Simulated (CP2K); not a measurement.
# C3H9BS (BMe2(SMe)), step by step

Wanted: a geometry optimisation (singlet C3H9BS, PM3), then energy and gradient (doublet C3H9BS+, PM3), then a geometry optimisation (doublet C3H9BS+, PM3), then energy and gradient (singlet C3H9BS, PM3) of C3H9BS. 

Program for the calculation: CP2K 2026.2.

2 further runs of the same task are left out: 1 that didn't finish, 1 set aside as unsound or not needed.

### 1 Starting point

C3H9BS: 14 atoms, total charge 0, spin state singlet. As SMILES, `CSB(C)C`. Geometry: relaxed at GFN2-xTB. The run starts from this shape.

Bond lengths: B1–C2 1.581 Å, B1–C6 1.582 Å, B1–S10 1.778 Å, S10–C11 1.827 Å, C2–H3 1.090 Å, C2–H4 1.088 Å, C2–H5 1.090 Å, C6–H7 1.088 Å, C6–H8 1.091 Å, C6–H9 1.091 Å, C11–H12 1.085 Å, C11–H13 1.084 Å, C11–H14 1.084 Å. Some angles: C2–B1–C6 121.1°, C2–B1–S10 117.3°, C6–B1–S10 121.7°, B1–S10–C11 104.8°, B1–C2–H3 110.9°, B1–C2–H4 113.5°, B1–C2–H5 110.9°, B1–C6–H7 112.4°, B1–C6–H8 111.6°, B1–C6–H9 111.9°.

### 2 A structure relaxation at PM3 (run 1)

run.inp reads:

```
&global
   project run
   run_type GEO_OPT
   print_level LOW
&end global

&force_eval
   method QS
   &dft
      ! Quickstep
      &qs
         method PM3
         eps_default 1.0E-10
         &se
            &coulomb
               cutoff [angstrom] 50
               rc_range [angstrom] 0
            &end coulomb
            &exchange
               cutoff [angstrom] 50
               rc_range [angstrom] 0
            &end exchange
         &end se
      &end qs
      ! isolated system
      &poisson
         periodic NONE
         poisson_solver ANALYTIC
      &end poisson
      &scf
         scf_guess ATOMIC
         eps_scf 1.0E-07
         max_scf 100
         added_mos 2
         &diagonalization
            algorithm STANDARD
         &end diagonalization
         &mixing
            method DIRECT_P_MIXING
            alpha 0.4
         &end mixing
      &end scf
      ! extra output
      &print
         &moments
            periodic F
            reference COM
            max_moment 1
         &end moments
         &mulliken OFF
         &end mulliken
         &hirshfeld OFF
         &end hirshfeld
      &end print
   &end dft
   ! structure
   &subsys
      &cell
         abc 14.7 14.5 13.9
         periodic NONE
      &end cell
      &coord
         B      0.556580     0.084520     0.251840
         C      1.961680     0.363250     0.920430
         H      2.440140     1.232560     0.470110
         H      2.653410    -0.472030     0.839080
         H      1.849640     0.597730     1.978620
         C     -0.590540     1.173390     0.278610
         H     -0.281210     2.089370     0.777260
         H     -1.479500     0.808330     0.795160
         H     -0.915760     1.445640    -0.726460
         S      0.323070    -1.497930    -0.524660
         C     -1.386070    -1.453260    -1.169190
         H     -2.083240    -1.331680    -0.347200
         H     -1.559520    -2.401180    -1.665850
         H     -1.488670    -0.638730    -1.877750
      &end coord
      &topology
         &center_coordinates
         &end center_coordinates
      &end topology
   &end subsys
&end force_eval

&motion
   &geo_opt
      optimizer LBFGS
      max_iter 100
      max_force 4.5E-04
      rms_force 3.0E-04
   &end geo_opt
   ! extra output
   &print
      &trajectory
         &each
            geo_opt 1
         &end each
      &end trajectory
      &forces ON
         &each
            geo_opt 1
         &end each
      &end forces
      &restart OFF
      &end restart
      &restart_history OFF
      &end restart_history
   &end print
&end motion
```

The run is started by

```console
$ OMP_NUM_THREADS=1 cp2k.psmp -i run.inp > run.out 2>&1
```

What it wrote:

```text
CP2K| version string:                                       CP2K version 2026.2
[...]
 GLOBAL| Method name                                                        CP2K
[...]
 GLOBAL| Run type                                                        GEO_OPT
[...]
                             - Atoms:                                         14
[...]
                             - Spherical basis functions:                     29
[...]
 Number of electrons:                                                         30
[...]
     1 P_Mix/Diag. 0.40E+00    0.0     0.83900160       -19.3623935044 -1.94E+01
[...]
  *** SCF run converged in    24 steps ***
[...]
 ENERGY| Total FORCE_EVAL ( QS ) energy [hartree]            -27.194839329386618
[...]
 OPT| Step number                                                              1
[...]
 OPT| Total energy [hartree]                                      -27.1960219223
[...]
 OPT| Step number                                                             17
[...]
 OPT| Total energy [hartree]                                      -27.1985859714
[...]
 OPT| Step number                                                             18
[...]
 OPT| Total energy [hartree]                                      -27.1985901712
[...]
 ***                    GEOMETRY OPTIMIZATION COMPLETED                      ***
[...]
    11 DIIS/Diag.  0.64E-07    0.0     0.00000009       -27.1985901712 -7.11E-14
  *** SCF run converged in    11 steps ***
  Core-core repulsion energy [eV]:                           2075.00747898156669
  Core Hamiltonian energy [eV]:                             -1091.76669865015583
  Two-electron integral energy [eV]:                        -3446.70411567416704
  Electronic energy [eV]:                                   -2815.11875648723935
  Total energy [eV]:                                         -740.11127750567277
  Atomic reference energy [eV]:                               738.24277825208765
  Heat of formation [kcal/mol]:                               -43.08861982507154
[...]
 SE_DIPOLE| Moment [Debye]          1.31839453      -1.43697572      -0.11359487
 SE_DIPOLE| Derivative [a.u.]       0.00000000       0.00000000       0.00000000
 ENERGY| Total FORCE_EVAL ( QS ) energy [hartree]            -27.198590171199648
[...]
```

Wall time 1.3 s (1 thread of Arm Neoverse N1, shared host); peak memory 0.14 GiB.

The path in brief:

```csv
step,energy from the first frame kept (eV),largest force (eV/Å)
1,0.0000,0.3413
2,-0.0115,0.2647
3,-0.0351,0.6465
4,-0.0445,0.6487
5,-0.0512,0.1659
6,-0.0542,0.0760
7,-0.0591,0.1483
8,-0.0614,0.1108
9,-0.0627,0.2525
10,-0.0650,0.1047
11,-0.0662,0.1005
12,-0.0680,0.0991
13,-0.0687,0.1582
14,-0.0694,0.0305
15,-0.0696,0.0225
16,-0.0697,0.0280
17,-0.0698,0.0485
18,-0.0699,0.0293
19,-0.0699,0.0293
```

After the run. Bond lengths: B1–C2 1.551 Å, B1–C6 1.551 Å, B1–S10 1.763 Å, S10–C11 1.802 Å, C2–H3 1.093 Å, C2–H4 1.092 Å, C2–H5 1.093 Å, C6–H7 1.092 Å, C6–H8 1.093 Å, C6–H9 1.093 Å, C11–H12 1.096 Å, C11–H13 1.096 Å, C11–H14 1.096 Å. Some angles: C2–B1–C6 116.1°, C2–B1–S10 117.6°, C6–B1–S10 126.3°, B1–S10–C11 104.1°, B1–C2–H3 108.6°, B1–C2–H4 111.9°, B1–C2–H5 108.6°, B1–C6–H7 111.6°, B1–C6–H8 109.2°, B1–C6–H9 109.3°.

### 3 The doublet cation: energy and forces at PM3 (run 2)

mol.inp reads:

```
&GLOBAL
  PROJECT_NAME mol
  RUN_TYPE ENERGY_FORCE
  PRINT_LEVEL MEDIUM
&END GLOBAL

&FORCE_EVAL
  METHOD QS
  &DFT
    CHARGE 1
    MULTIPLICITY 2
    UNRESTRICTED_KOHN_SHAM T
    &QS
      METHOD PM3
      EPS_DEFAULT 1.0E-10
      &SE
        &COULOMB
          CUTOFF [angstrom] 50
          RC_RANGE [angstrom] 0
        &END COULOMB
        &EXCHANGE
          CUTOFF [angstrom] 50
          RC_RANGE [angstrom] 0
        &END EXCHANGE
      &END SE
    &END QS
    &POISSON
      PERIODIC NONE
      POISSON_SOLVER ANALYTIC
    &END POISSON
    &SCF
      SCF_GUESS ATOMIC
      EPS_SCF 1.0E-07
      MAX_SCF 80
      &DIAGONALIZATION
        ALGORITHM STANDARD
      &END DIAGONALIZATION
      &MIXING
        METHOD DIRECT_P_MIXING
        ALPHA 0.4
      &END MIXING
    &END SCF
    &PRINT
      &MOMENTS
        PERIODIC F
        REFERENCE COM
        MAX_MOMENT 1
      &END MOMENTS
      &MO ON
        ENERGIES T
        OCCUPATION_NUMBERS T
        NDIGITS 6
        &EACH
          QS_SCF 0
        &END EACH
        ADD_LAST NUMERIC
      &END MO
      &HIRSHFELD OFF
      &END HIRSHFELD
    &END PRINT
  &END DFT
  # structure
  &SUBSYS
    &CELL
      ABC 14.7 14.5 13.9
      PERIODIC NONE
    &END CELL
    &COORD
      B      7.598265     7.477103     7.137243
      C      8.964242     7.786329     7.802855
      H      9.397705     8.663243     7.316170
      H      9.657436     6.946974     7.719981
      H      8.794906     8.013232     8.858150
      C      6.531971     8.601560     7.211074
      H      6.914888     9.485255     7.725790
      H      5.655090     8.230172     7.747808
      H      6.232040     8.883014     6.198275
      S      7.399883     5.899589     6.374908
      C      5.715532     5.930781     5.735056
      H      4.969406     6.051839     6.528855
      H      5.518508     4.978092     5.230590
      H      5.558948     6.735468     5.007156
    &END COORD
    &TOPOLOGY
      &CENTER_COORDINATES
      &END CENTER_COORDINATES
    &END TOPOLOGY
  &END SUBSYS
  &PRINT
    &FORCES ON
    &END FORCES
  &END PRINT
&END FORCE_EVAL
```

The run is started by

```console
$ OMP_NUM_THREADS=1 cp2k.psmp -i mol.inp -o mol.out
```

What it wrote:

```text
CP2K| version string:                                       CP2K version 2026.2
[...]
 GLOBAL| Method name                                                        CP2K
[...]
 GLOBAL| Run type                                                   ENERGY_FORCE
[...]
                             - Atoms:                                         14
[...]
                             - Spherical basis functions:                     29
[...]
 Number of electrons:                                                         15
[...]
     1 P_Mix/Diag. 0.40E+00    0.0     0.41168195       -18.9870728479 -1.90E+01
[...]
    27 DIIS/Diag.  0.10E-06    0.0     0.00000009       -26.8657674604 -1.85E-13
  *** SCF run converged in    27 steps ***
  Core-core repulsion energy [eV]:                           2075.00757982982850
  Core Hamiltonian energy [eV]:                             -1059.67265733865702
  Two-electron integral energy [eV]:                        -3492.77926691155835
  Electronic energy [eV]:                                   -2806.06229079443619
  Total energy [eV]:                                         -731.05471096460747
  Atomic reference energy [eV]:                               738.24277825208765
  Heat of formation [kcal/mol]:                               165.76078263504073
[...]
 SE_DIPOLE| Moment [Debye]          1.45417912       0.79871811       0.90568245
 SE_DIPOLE| Derivative [a.u.]       0.00000000       0.00000000       0.00000000
 ENERGY| Total FORCE_EVAL ( QS ) energy [hartree]            -26.865767460351748
 FORCES| Atomic forces [hartree/bohr]
 FORCES|   Atom     x               y               z               |f|
 FORCES|      1  7.59870930E-03  3.74465664E-02  1.92004061E-02   4.27626158E-02
 FORCES|      2 -6.55590334E-03 -2.31396564E-03 -3.43076047E-03   7.75270424E-03
 FORCES|      3  3.63130676E-04  1.91128917E-03  4.18143205E-05   1.94592873E-03
 FORCES|      4  7.65185818E-04 -1.19763917E-03 -2.10991891E-04   1.43679035E-03
 FORCES|      5 -1.35998046E-04  1.33653105E-03  1.35379173E-03   1.90723956E-03
 FORCES|      6  6.05628817E-03 -4.07033918E-03  4.89897914E-04   7.31343198E-03
 FORCES|      7 -1.89060059E-04  1.09737310E-03  4.35804379E-04   1.19578296E-03
 FORCES|      8 -7.18165204E-04 -3.68103131E-04  1.17650882E-03   1.42668643E-03
 FORCES|      9  1.77352136E-04  6.42257455E-04 -1.22439741E-03   1.39395030E-03
 FORCES|     10 -2.13953443E-02 -2.90420380E-02 -2.08577440E-02   4.16682879E-02
 FORCES|     11  1.91070277E-02 -7.45061860E-03  3.84810264E-03   2.08661956E-02
 FORCES|     12 -2.31137150E-03  1.19388784E-03  3.21105680E-03   4.13263743E-03
 FORCES|     13 -2.46023933E-03 -2.65370607E-03 -2.08760303E-03   4.17768116E-03
[...]
```

Wall time 0.54 s (1 thread of Arm Neoverse N1, shared host); peak memory 0.14 GiB.

(Continued in part 2 of 2.)
